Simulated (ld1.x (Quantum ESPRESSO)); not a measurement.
# Curium: generating and testing a TM potential

Do these settings give a usable potential? It is generated, then checked for transferability, scattering, ghosts and hardness.

Method: ld1.x (Quantum ESPRESSO) 7.5, PBE, scalar-relativistic.

### Step 1. Settings

The settings as typed:

* element: curium (Cm, Z = 96)
* type: norm-conserving Troullier–Martins (Kleinman–Bylander form)
* frozen core: [Xe] 4f14 5d10 6s2
* valence charge: 16
* reference configuration: 5f7 6p6 6d1 7s2 7p0
* partial waves: 6p (bound): rc 1.50 bohr; 6d (bound): rc 3.95 bohr; 5f (bound): rc 1.65 bohr; 7s (bound): rc 2.95 bohr
* local potential: the s channel
* core correction: a·sin(br)/r model core inside 0.80 bohr

An earlier all-electron run gives the scale for the radii.

All-electron outer shells of the reference configuration (PBE, scalar-relativistic, ld1.x):

| shell | level (eV) | outermost node (bohr) | outermost maximum (bohr) |
| --- | --- | --- | --- |
| 5d | -121.04 | 0.40 | 0.73 |
| 6s | -56.05 | 0.72 | 1.23 |
| 6p | -25.95 | 0.82 | 1.49 |
| 5f | -6.80 | 0.40 | 0.91 |
| 7s | -4.53 | 1.60 | 3.23 |
| 6d | -2.01 | 0.98 | 2.25 |
| 7p | -1.11 | 2.06 | 4.82 |

### Step 2. The generation run

Cm.in reads:

```
 &input
   title='Cm', zed=96., rel=1, dft='PBE', iswitch=3,
   config='[Rn] 5f7 6d1 7s2 7p0',
   nld=4, rlderiv=4.30, eminld=-4.0, emaxld=5.0, deld=0.02
 /
 &inputp
   pseudotype=2, tm=.true., lloc=0,
   nlcc=.true., rcore=0.80,
   file_pseudopw='Cm.UPF', file_wfcaegen='ae.wfc', file_wfcncgen='nc.wfc', file_beta='beta', file_chi='chi'
 /
4
6P  2  1   6.00   0.00  1.50  1.50  0.0
6D  3  2   1.00   0.00  3.95  3.95  0.0
5F  4  3   7.00   0.00  1.65  1.65  0.0
7S  1  0   2.00   0.00  2.95  2.95  0.0
 &test
   configts(1)='5f7 6p6 6d1 7s2 7p0'
 /
```

Started as:

```bash
ld1.x < Cm.in > Cm.out
```

Output in Cm.out (without the banner and most projector matrices):

```text
     Program LD1 v.7.5
     --------------------------- All-electron run ----------------------------

     Cm
     scalar relativistic calculation

     atomic number is 96.00
     dft =PBE   lsd =0 sic =0 latt =0  beta=0.20 tr2=1.0E-14
     Exchange-correlation= PBE
                           (   1   4   3   4   0   0   0)
     mesh =1295 r(mesh) = 100.54967 a.u. xmin = -7.00 dx = 0.01250
     1 Ry =  13.60569312 eV, c = 137.03599908

     n l     nl                  e(Ry)          e(Ha)          e(eV)
     1 0     1S 1( 2.00)     -9480.2851     -4740.1425   -128985.8495
     2 0     2S 1( 2.00)     -1802.1916      -901.0958    -24520.0662
     2 1     2P 1( 6.00)     -1471.7735      -735.8868    -20024.4991
     3 0     3S 1( 2.00)      -461.4382      -230.7191     -6278.1860
     3 1     3P 1( 6.00)      -370.7350      -185.3675     -5044.1065
     4 0     4S 1( 2.00)      -120.7101       -60.3550     -1642.3446
     4 1     4P 1( 6.00)       -91.1636       -45.5818     -1240.3438
     3 2     3D 1(10.00)      -297.6655      -148.8328     -4049.9459
     5 0     5S 1( 2.00)       -27.5122       -13.7561      -374.3226
     5 1     5P 1( 6.00)       -18.1903        -9.0951      -247.4914
     4 2     4D 1(10.00)       -63.3729       -31.6865      -862.2323
     6 0     6S 1( 2.00)        -4.1198        -2.0599       -56.0523
     5 2     5D 1(10.00)        -8.8965        -4.4482      -121.0430
     4 3     4F 1(14.00)       -34.5674       -17.2837      -470.3137
     6 1     6P 1( 6.00)        -1.9073        -0.9536       -25.9496
     5 3     5F 1( 7.00)        -0.4998        -0.2499        -6.7995
     6 2     6D 1( 1.00)        -0.1475        -0.0737        -2.0065
     7 0     7S 1( 2.00)        -0.3327        -0.1663        -4.5265
     7 1     7P 1( 0.00)        -0.0818        -0.0409        -1.1125

     final scf error:  4.9E-15 reached in  34 iterations

     Etot =  -62451.317556 Ry,  -31225.658778 Ha, -849693.461798 eV

     Ekin =   75031.873197 Ry,   37515.936599 Ha, 1020860.641167 eV
     Encl = -159527.234796 Ry,  -79763.617398 Ha,-2170478.601395 eV
     Eh   =   23064.046772 Ry,   11532.023386 Ha,  313802.342558 eV
     Exc  =   -1020.002730 Ry,    -510.001365 Ha,  -13877.844128 eV

     normalization and overlap integrals

     s(1S/1S) =  1.000000  <r> =   0.0128  <r2> =    0.0002  r(max) =   0.0075
     s(2S/2S) =  1.000000  <r> =   0.0536  <r2> =    0.0034  r(max) =   0.0450
     s(2P/2P) =  1.000000  <r> =   0.0506  <r2> =    0.0031  r(max) =   0.0392
     s(3S/3S) =  1.000000  <r> =   0.1385  <r2> =    0.0220  r(max) =   0.1285
     s(3P/3P) =  1.000000  <r> =   0.1439  <r2> =    0.0240  r(max) =   0.1318
     s(4S/4S) =  1.000000  <r> =   0.2986  <r2> =    0.1006  r(max) =   0.2860
     s(4P/4P) =  1.000000  <r> =   0.3237  <r2> =    0.1189  r(max) =   0.3082
     s(3D/3D) =  1.000000  <r> =   0.1312  <r2> =    0.0201  r(max) =   0.1079
     s(5S/5S) =  1.000000  <r> =   0.6128  <r2> =    0.4196  r(max) =   0.5831
     s(5P/5P) =  1.000000  <r> =   0.6923  <r2> =    0.5377  r(max) =   0.6526
     s(4D/4D) =  1.000000  <r> =   0.3351  <r2> =    0.1291  r(max) =   0.3082
     s(6S/6S) =  1.000000  <r> =   1.3433  <r2> =    2.0162  r(max) =   1.2345
     s(5D/5D) =  1.000000  <r> =   0.8043  <r2> =    0.7343  r(max) =   0.7303
     s(4F/4F) =  1.000000  <r> =   0.3275  <r2> =    0.1250  r(max) =   0.2653
     s(6P/6P) =  1.000000  <r> =   1.6819  <r2> =    3.1899  r(max) =   1.4891
     s(5F/5F) =  1.000000  <r> =   1.2305  <r2> =    1.8751  r(max) =   0.9145
     s(6D/6D) =  1.000000  <r> =   3.2064  <r2> =   12.6184  r(max) =   2.2494
     s(7S/7S) =  1.000000  <r> =   3.8264  <r2> =   16.6147  r(max) =   3.2322
     s(7P/7P) =  1.000000  <r> =   5.9891  <r2> =   41.5126  r(max) =   4.8218

     ------------------------ End of All-electron run ------------------------

     --------------------- Generating NC pseudopotential ---------------------

      Generating local pot.: lloc=0, matching radius rcloc =   2.9500

      Computing core charge for nlcc:

       r > 0.81 : true rho core
       r < 0.81 : rho core = a sin(br)/r    a=  57.30  b=   3.06

      Integrated core pseudo-charge :  24.24

      Wfc   6P  rcut= 1.508  Using Troullier-Martins method

      Wfc   6D  rcut= 3.997  Using Troullier-Martins method

      Wfc   5F  rcut= 1.666  Using Troullier-Martins method

     ------------------- End of pseudopotential generation -------------------

     [... the all-electron block is printed once more ...]


     Computing logarithmic derivative in   4.28200
     Computing logarithmic derivative in   4.28200
     Computing the partial wave expansion
       no projector for channel:   0
     R is outside the sphere for l=    1 j= 0.00
     R is outside the sphere for l=    2 j= 0.00
     R is outside the sphere for l=    3 j= 0.00

     ---------------------- Testing the pseudopotential ----------------------

     Cm
     scalar relativistic calculation

     atomic number is 96.00   valence charge is 16.00
     dft =PBE   lsd =0 sic =0 latt =0  beta=0.20 tr2=1.0E-14
     mesh =1295 r(mesh) = 100.54967 xmin = -7.00 dx = 0.01250

     n l     nl             e AE (Ry)        e PS (Ry)    De AE-PS (Ry)
     4 3     5F   1( 7.00)       -0.49976       -0.49976        0.00000
     2 1     6P   1( 6.00)       -1.90726       -1.90728        0.00001
     3 2     6D   1( 1.00)       -0.14747       -0.14747        0.00000
     1 0     7S   1( 2.00)       -0.33269       -0.33269        0.00000
     3 1     7P   1( 0.00)       -0.08176       -0.06717       -0.01459  !

     eps = 4.0E-15  iter = 14

     Etot =  -62451.317556 Ry,  -31225.658778 Ha, -849693.461798 eV
     Etotps =  -207.702792 Ry,    -103.851396 Ha,   -2825.940446 eV

     Ekin =     114.625651 Ry,      57.312825 Ha,    1559.561428 eV
     Encl =    -225.326397 Ry,    -112.663199 Ha,   -3065.721811 eV
     Ehrt =     131.473648 Ry,      65.736824 Ha,    1788.790109 eV
     Ecxc =     -87.735502 Ry,     -43.867751 Ha,   -1193.702312 eV
     (Ecc =     -63.377098 Ry,     -31.688549 Ha,    -862.289342 eV)
     Epseu=    -140.740192 Ry,     -70.370096 Ha,   -1914.867861 eV

     ---------------------- End of pseudopotential test ----------------------
```

Run time: 2.8 s. Hardware: 1 thread of Neoverse-V1, shared host. This counts the later configuration tests of the new file too.

Partial waves on a coarse radial grid (AE all-electron, PS pseudo):

```csv
r (bohr),7s AE,7s PS,6p AE,6p PS
0.198,-0.1005,0.0124,0.2114,0.0190
0.395,0.1088,0.0258,-0.1274,0.0787
0.593,0.1221,0.0416,-0.4727,0.1887
0.790,-0.1144,0.0608,-0.0729,0.3567
0.988,-0.2610,0.0851,0.4353,0.5736
1.185,-0.2584,0.1160,0.7638,0.7817
1.383,-0.1583,0.1553,0.9010,0.9012
1.580,-0.0173,0.2037,0.9042,0.9042
1.778,0.1288,0.2615,0.8325,0.8325
1.975,0.2591,0.3261,0.7279,0.7279
2.173,0.3670,0.3937,0.6149,0.6149
2.370,0.4499,0.4575,0.5082,0.5082
2.568,0.5102,0.5114,0.4129,0.4129
2.765,0.5504,0.5505,0.3320,0.3320
2.963,0.5742,0.5742,0.2644,0.2644
3.160,0.5844,0.5844,0.2096,0.2096
3.358,0.5838,0.5838,0.1651,0.1651
3.555,0.5746,0.5746,0.1297,0.1297
3.753,0.5588,0.5588,0.1014,0.1014
3.950,0.5381,0.5381,0.0792,0.0792
4.148,0.5136,0.5136,0.0616,0.0616
4.345,0.4869,0.4869,0.0478,0.0478
4.542,0.4586,0.4586,0.0371,0.0371
4.740,0.4296,0.4296,0.0287,0.0287
4.938,0.4005,0.4005,0.0221,0.0221
5.135,0.3720,0.3720,0.0171,0.0171
```

### Step 3. Testing the new file in other configurations

Cm.test.in reads:

```
 &input
   title='Cm', zed=96., rel=1, dft='PBE', iswitch=2,
   config='[Rn] 5f7 6d1 7s2 7p0'
 /
 &test
   file_pseudo='Cm.UPF', nconf=8,
   configts(1)='5f7 6p6 6d1 7s2 7p0',
   configts(2)='5f7 6p6 6d1 7s1 7p0',
   configts(3)='5f7 6p6 6d1 7s0 7p0',
   configts(4)='5f7 6p6 6d0 7s0 7p0',
   configts(5)='5f7 6p5 6d1 7s2 7p0',
   configts(6)='5f7 6p6 6d1 7s0 7p2',
   configts(7)='5f8 6p6 6d0 7s1 7p0',
   configts(8)='5f8 6p6 6d1 7s0 7p0'
 /
```

Started as:

```bash
ld1.x < Cm.test.in > Cm.test.out
```

Cm.test.out, the pseudopotential blocks, each with the warnings that came before it:

```text
     ---------------------- Testing the pseudopotential ----------------------

     Cm
     scalar relativistic calculation

     atomic number is 96.00   valence charge is 16.00
     dft =PBE   lsd =0 sic =0 latt =0  beta=0.20 tr2=1.0E-14
     mesh =1295 r(mesh) = 100.54967 xmin = -7.00 dx = 0.01250

     n l     nl             e AE (Ry)        e PS (Ry)    De AE-PS (Ry)
     4 3     5F   1( 7.00)       -0.49976       -0.49976       -0.00000
     2 1     6P   1( 6.00)       -1.90726       -1.90728        0.00001
     3 2     6D   1( 1.00)       -0.14747       -0.14747       -0.00000
     1 0     7S   1( 2.00)       -0.33269       -0.33269        0.00000
     3 1     7P   1( 0.00)       -0.08176       -0.06717       -0.01459  !

     eps = 8.2E-15  iter = 14

     Etot =  -62451.317564 Ry,  -31225.658782 Ha, -849693.461907 eV
     Etotps =  -207.702792 Ry,    -103.851396 Ha,   -2825.940446 eV

     Ekin =     114.625652 Ry,      57.312826 Ha,    1559.561443 eV
     Encl =    -225.326399 Ry,    -112.663199 Ha,   -3065.721833 eV
     Ehrt =     131.473650 Ry,      65.736825 Ha,    1788.790139 eV
     Ecxc =     -87.735502 Ry,     -43.867751 Ha,   -1193.702316 eV
     (Ecc =     -63.377098 Ry,     -31.688549 Ha,    -862.289342 eV)
     Epseu=    -140.740193 Ry,     -70.370097 Ha,   -1914.867879 eV

     ---------------------- End of pseudopotential test ----------------------

     ---------------------- Testing the pseudopotential ----------------------

     Cm
     [...]
     n l     nl             e AE (Ry)        e PS (Ry)    De AE-PS (Ry)
     4 3     5F   1( 7.00)       -0.97118       -0.96577       -0.00541  !
     2 1     6P   1( 6.00)       -2.37968       -2.37738       -0.00230
     3 2     6D   1( 1.00)       -0.57550       -0.57524       -0.00026
     1 0     7S   1( 1.00)       -0.72665       -0.72736        0.00071
     3 1     7P   1( 0.00)       -0.40269       -0.37288       -0.02980  !

     eps = 7.7E-15  iter = 10

     Etot =  -62450.792676 Ry,  -31225.396338 Ha, -849686.320443 eV
     Etotps =  -207.177332 Ry,    -103.588666 Ha,   -2818.791196 eV
     dEtot_ae =       0.524888 Ry
     dEtot_ps =       0.525460 Ry,   Delta E=      -0.000572 Ry

     [...]
     ---------------------- End of pseudopotential test ----------------------

     ---------------------- Testing the pseudopotential ----------------------

     Cm
     [...]
     n l     nl             e AE (Ry)        e PS (Ry)    De AE-PS (Ry)
     4 3     5F   1( 7.00)       -1.51824       -1.50776       -0.01048  !
     2 1     6P   1( 6.00)       -2.92535       -2.92226       -0.00309
     3 2     6D   1( 1.00)       -1.06752       -1.06785        0.00032
     1 0     7S   1( 0.00)       -1.16813       -1.17156        0.00343
     3 1     7P   1( 0.00)       -0.77348       -0.72548       -0.04800  !

     eps = 6.0E-15  iter =  7

     Etot =  -62449.849555 Ry,  -31224.924777 Ha, -849673.488621 eV
     Etotps =  -206.231837 Ry,    -103.115918 Ha,   -2805.927083 eV
     dEtot_ae =       1.468009 Ry
     dEtot_ps =       1.470955 Ry,   Delta E=      -0.002946 Ry

     [...]
     ---------------------- End of pseudopotential test ----------------------

     Warning: n=4, l=3 expected 0 nodes, found 1
     ---------------------- Testing the pseudopotential ----------------------

     Cm
     [...]
     n l     nl             e AE (Ry)        e PS (Ry)    De AE-PS (Ry)
     4 3     5F   1( 7.00)       -2.25652       -2.24736       -0.00916  !
     2 1     6P   1( 6.00)       -3.64947       -3.64814       -0.00134
     3 2     6D   1( 0.00)       -1.69873       -1.69613       -0.00260
     1 0     7S   1( 0.00)       -1.71064       -1.71582        0.00518  !
     3 1     7P   1( 0.00)       -1.22140       -1.13883       -0.08256  !

     eps = 7.9E-15  iter =  9

     Etot =  -62448.472429 Ry,  -31224.236214 Ha, -849654.751864 eV
     Etotps =  -204.855033 Ry,    -102.427516 Ha,   -2787.194710 eV
     dEtot_ae =       2.845136 Ry
     dEtot_ps =       2.847759 Ry,   Delta E=      -0.002623 Ry

     [...]
     ---------------------- End of pseudopotential test ----------------------

     ---------------------- Testing the pseudopotential ----------------------

     Cm
     [...]
     n l     nl             e AE (Ry)        e PS (Ry)    De AE-PS (Ry)
     4 3     5F   1( 7.00)       -1.25214       -1.28335        0.03121  !
     2 1     6P   1( 5.00)       -2.61858       -2.63505        0.01646  !
     3 2     6D   1( 1.00)       -0.71688       -0.71812        0.00125
     1 0     7S   1( 2.00)       -0.81849       -0.81577       -0.00272
     3 1     7P   1( 0.00)       -0.45154       -0.40977       -0.04177  !

     eps = 6.0E-15  iter = 12

     Etot =  -62449.069238 Ry,  -31224.534619 Ha, -849662.871872 eV
     Etotps =  -205.442597 Ry,    -102.721299 Ha,   -2795.188934 eV
     dEtot_ae =       2.248326 Ry
     dEtot_ps =       2.260194 Ry,   Delta E=      -0.011868 Ry

     [...]
     ---------------------- End of pseudopotential test ----------------------

     BEWARE! Errors in PS-KS equations
     ---------------------- Testing the pseudopotential ----------------------

     Cm
     [...]
     n l     nl             e AE (Ry)        e PS (Ry)    De AE-PS (Ry)
     4 3     5F   1( 7.00)       -0.72047       -0.75472        0.03425  !
     2 1     6P   1( 6.00)       -2.12867       -2.16908        0.04042  !
     3 2     6D   1( 1.00)       -0.31228       -0.34557        0.03329  !
     1 0     7S   1( 0.00)       -0.46252       -0.48947        0.02695  !
     3 1     7P   1( 2.00)       -0.17553       -0.17047       -0.00506  !

     eps = 9.7E-15  iter = 20

     Etot =  -62450.778151 Ry,  -31225.389076 Ha, -849686.122817 eV
     Etotps =  -207.116985 Ry,    -103.558493 Ha,   -2817.970142 eV
     dEtot_ae =       0.539413 Ry
     dEtot_ps =       0.585807 Ry,   Delta E=      -0.046393 Ry

     [...]
     ---------------------- End of pseudopotential test ----------------------

     ---------------------- Testing the pseudopotential ----------------------

     Cm
     [...]
     n l     nl             e AE (Ry)        e PS (Ry)    De AE-PS (Ry)
     4 3     5F   1( 8.00)       -0.69560       -0.63002       -0.06558  !
     2 1     6P   1( 6.00)       -2.18732       -2.16374       -0.02358  !
     3 2     6D   1( 0.00)       -0.48807       -0.48808        0.00001
     1 0     7S   1( 1.00)       -0.67175       -0.67943        0.00768  !
     3 1     7P   1( 0.00)       -0.37457       -0.35171       -0.02286  !

     eps = 3.3E-15  iter = 10

     Etot =  -62451.096176 Ry,  -31225.548088 Ha, -849690.449768 eV
     Etotps =  -207.440224 Ry,    -103.720112 Ha,   -2822.368029 eV
     dEtot_ae =       0.221388 Ry
     dEtot_ps =       0.262568 Ry,   Delta E=      -0.041180 Ry

     [...]
     ---------------------- End of pseudopotential test ----------------------

     ---------------------- Testing the pseudopotential ----------------------

     Cm
     [...]
     n l     nl             e AE (Ry)        e PS (Ry)    De AE-PS (Ry)
     4 3     5F   1( 8.00)       -0.62172       -0.55433       -0.06739  !
     2 1     6P   1( 6.00)       -2.11412       -2.09082       -0.02330  !
     3 2     6D   1( 1.00)       -0.44176       -0.44425        0.00249
     1 0     7S   1( 0.00)       -0.63603       -0.64607        0.01004  !
     3 1     7P   1( 0.00)       -0.35347       -0.33502       -0.01845  !

     eps = 6.9E-15  iter = 16

     Etot =  -62450.907260 Ry,  -31225.453630 Ha, -849687.879439 eV
     Etotps =  -207.243471 Ry,    -103.621735 Ha,   -2819.691064 eV
     dEtot_ae =       0.410304 Ry
     dEtot_ps =       0.459321 Ry,   Delta E=      -0.049017 Ry

     [...]
     ---------------------- End of pseudopotential test ----------------------
```

1 test gave no usable energy difference (5f7 6p6 6d1 7s0 7p2).

Excitation and ionisation energies from 5f7 6p6 6d1 7s2 7p0, with the error of the potential. A star marks tests that logged a warning.

| valence configuration | charge | ΔE all-electron (eV) | error AE − PS (meV) |
| --- | --- | --- | --- |
| 5f7 6p6 6d1 7s1 7p0 | +1 | 7.141 | -7.8 |
| 5f7 6p6 6d1 7s0 7p0 | +2 | 19.973 | -40 |
| 5f7 6p6 6d0 7s0 7p0 * | +3 | 38.710 | -36 |
| 5f7 6p5 6d1 7s2 7p0 | +1 | 30.590 | -161 |
| 5f8 6p6 6d0 7s1 7p0 | +1 | 3.012 | -560 |
| 5f8 6p6 6d1 7s0 7p0 | +1 | 5.582 | -667 |

### Step 4. Logarithmic derivatives

Taken from the files of the generation run. The phase is arctan(r·u′/u) with u = r·R, unwrapped, with energies in Ry. A pole is an energy at which the radial function vanishes at the test radius. The pseudo phase is shifted by a multiple of π to meet the all-electron one at the reference energy. Levels narrower than the energy grid can be missing from the poles. The last column is the largest difference on the grid between −1 and +1 Ry.

| channel | radius (bohr) | reference (Ry) | poles AE | poles PS | window around the reference with phases within 0.05 rad (Ry) | largest difference near zero (rad) |
| --- | --- | --- | --- | --- | --- | --- |
| s | 4.28 | -0.33 | 0.17, 3.39 | 0.16, 2.62 | below 0.9 | 0.027 |
| p | 4.28 | -1.91 | -1.90, 1.02, 4.62 | -1.90, 1.36 | below -0.3 | 0.485 |
| d | 4.28 | -0.15 | 0.06, 2.44 | 0.06, 2.75 | below 0.7 | 0.077 |
| f | 4.28 | -0.50 | -0.49, 1.71, 4.65 | -0.49, 2.15 | below 0.3 | 0.519 |

Phases (rad) along the scan:

```csv
E (Ry),f AE,f PS,p AE,p PS
-4.00,1.458,1.458,1.449,1.449
-3.52,1.451,1.451,1.440,1.440
-3.04,1.443,1.443,1.428,1.428
-2.56,1.433,1.433,1.412,1.412
-2.08,1.420,1.420,1.381,1.381
-1.60,1.402,1.402,-1.765,-1.764
-1.12,1.376,1.376,-1.820,-1.817
-0.64,1.323,1.325,-1.933,-1.920
-0.16,-1.869,-1.863,-2.440,-2.295
0.32,-2.090,-2.049,-4.327,-4.097
0.80,-3.626,-3.107,-4.652,-4.574
1.28,-4.550,-4.411,-4.767,-4.699
1.76,-4.726,-4.633,-4.871,-4.773
2.24,-4.849,-4.726,-5.104,-4.847
2.72,-5.147,-4.796,-6.855,-4.979
3.20,-7.285,-4.887,-7.624,-5.563
3.68,-7.702,-5.124,-7.756,-7.380
4.16,-7.800,-6.829,-7.816,-7.674
4.64,-7.853,-7.601,-7.856,-7.763
```

### Step 5. Plane-wave convergence, by spherical Bessel functions

This step uses the generator's waves and projectors in a separate script. Basis: spherical Bessel functions vanishing at 20 bohr, q² up to the cutoff; potential fixed at the reference.

All-electron valence levels (Ry): 6p -1.9073, 7p -0.0818, 6d -0.1475, 5f -0.4998, 7s -0.3327. The lowest levels of each channel (Ry) by cutoff; the last column sums, over occupied levels, occupation times the distance from the level at 400 Ry. A positive value at high cutoff is not a bound level.

```csv
cutoff (Ry),p #1,p #2,d #1,f #1,s #1,Σ f·Δε (mRy)
8,-1.7627,-0.0640,-0.1397,0.0958,-0.3313,5046.8
15,-1.8068,-0.0654,-0.1474,0.0958,-0.3325,4771.5
30,-1.9007,-0.0669,-0.1475,0.0957,-0.3327,4207.6
45,-1.9032,-0.0670,-0.1475,0.0956,-0.3327,4191.8
60,-1.9065,-0.0670,-0.1475,-0.1301,-0.3327,2592.3
90,-1.9071,-0.0670,-0.1475,-0.4844,-0.3327,108.4
110,-1.9072,-0.0670,-0.1475,-0.4990,-0.3327,5.2
140,-1.9072,-0.0670,-0.1475,-0.4996,-0.3327,1.2
160,-1.9073,-0.0670,-0.1475,-0.4996,-0.3327,0.8
200,-1.9073,-0.0670,-0.1475,-0.4997,-0.3327,0.2
400,-1.9073,-0.0670,-0.1475,-0.4998,-0.3327,0.0
```

The sum stays within 10 mRy from 110 Ry and within 1 mRy from 160 Ry. The sum leaves out empty levels, which can need more. Ghost test: no level below the all-electron spectrum of its channel (p, d, f, s tested).

### Step 6. Results

| quantity | value |
| --- | --- |
| cutoffs for 10 and 1 mRy, occupied levels | 110 Ry and 160 Ry |
| bound ghosts | none found |
| largest test error (AE − PS) | -667 meV, for 5f8 6p6 6d1 7s0 7p0 (1 test unsolved) |
| largest phase difference near zero energy, channels read | 0.519 rad |

In words: By total energies transferability is poor: the largest error is 667 meV on 5.6 eV, for 5f8 6p6 6d1 7s0 7p0. Of the tests 1 gave no usable energy difference, which is a warning in itself. The potential is hard: the looser tolerance needs 110 Ry. The slowest occupied level is 5f: taken alone it needs 110 Ry to come within 1 mRy, against 60 Ry for 6p. No bound ghost shows below the valence levels. Near zero energy the largest phase difference among the channels read is 0.52 rad, in the f channel. These are tests on the free atom; a crystal test is still owed.
